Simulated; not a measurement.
# Li2Se: the cost of one run

Computed with an electronic-structure code (DFT PBE, scalar-relativistic, plane waves, PAW, unless a step's input says otherwise).

### 1 The structure to begin with

Symmetry: R-3m, No. 166, trigonal system. Conventional cell: a = 4.178 Å, b = 4.178 Å, c = 21.127 Å, α = 90.00°, β = 90.00°, γ = 120.00°. Li (site symmetry 3m) has 4 Se at 2.57 to 2.63 Å in its first shell of neighbours. Li (site symmetry 3m) is surrounded by 3 Se at 2.56 Å. Around Se (site symmetry -3m) lie 8 Li at 2.56 to 2.63 Å. Se (site symmetry -3m) is surrounded by 6 Li at 2.57 Å.

As a file:

```cif
data_structure
_symmetry_space_group_name_H-M 'P 1'
_symmetry_Int_Tables_number 1
_cell_length_a 7.4438
_cell_length_b 7.4438
_cell_length_c 7.4438
_cell_angle_alpha 32.594
_cell_angle_beta 32.594
_cell_angle_gamma 32.594
_cell_volume 106.44
loop_
_atom_site_label
_atom_site_type_symbol
_atom_site_fract_x
_atom_site_fract_y
_atom_site_fract_z
_atom_site_occupancy
Li1 Li 0.12471 0.12471 0.12471 1
Li2 Li 0.87529 0.87529 0.87529 1
Li3 Li 0.29251 0.29251 0.29251 1
Li4 Li 0.70749 0.70749 0.70749 1
Se1 Se 0.00000 0.00000 0.00000 1
Se2 Se 0.50000 0.50000 0.50000 1
```

It is the end of an earlier relaxation with the same method, from a database cell with other species swapped in; it is a trial structure. At a tolerance of 0.02 Å it has space group R-3m (No. 166); it has 17.74 Å³/atom, an uncorrected energy of -1.19 eV/atom over the elements.

### 2 Static run: bands, density of states and charges

Input file input.yaml:

```yaml
crystal:
  lattice:
    - [2.0888604574, 1.2060041474, 7.042237005]
    - [-2.0888604574, 1.2060041474, 7.042237005]
    - [0.0, -2.4120082947, 7.042237005]
  atoms:
    - { symbol: Li, position: [0.1247069322, 0.1247069322, 0.1247069322] }
    - { symbol: Li, position: [0.8752930678, 0.8752930678, 0.8752930678] }
    - { symbol: Li, position: [0.2925060733, 0.2925060733, 0.2925060733] }
    - { symbol: Li, position: [0.7074939267, 0.7074939267, 0.7074939267] }
    - { symbol: Se, position: [0.0, 0.0, 0.0] }
    - { symbol: Se, position: [0.5, 0.5, 0.5] }
basis:
  ecutwfc: 420
kpoints:
  mp_grid: { grid: [6, 6, 6] }
  band_path:
    path:
      - [[0.0, 0.0, 0.0], [0.5, 0.5, 0.5], [0.81378161, 0.18621839, 0.5]]
      - [[0.5, -0.18621839, 0.18621839], [0.5, 0.0, 0.0], [0.0, 0.0, 0.0], [0.3431092, -0.3431092, 0.0]]
      - [[0.6568908, 0.0, 0.3431092], [0.5, 0.0, 0.5], [0.0, 0.0, 0.0]]
    npoints: 14
hamiltonian:
  xc: pbe
scf:
  occupations: { method: gaussian, width: 0.02 }
  n_extra_bands: 15
output:
  forces: true
  stress: true
  eigenvalues: true
  populations: true
  dos: { projected: true, de: 0.02, nscf_kmesh: { grid: [9, 9, 9] } }
  bader: true
  write_density: true
  write_potential: true
  elf: true
  volumetric_format: npy
```

On the command line:

```console
$ dft run input.yaml --threads 1 --pin off --max-ram 2560MiB --backend cpu --events-out ev --progress --plain --runs-dir out
```

**Question.** How long does this run take on 1 thread of AMD EPYC 9R45 (Zen 5), shared host, and how much memory does it need?

About 30 s, with a peak of 0.54 GiB.
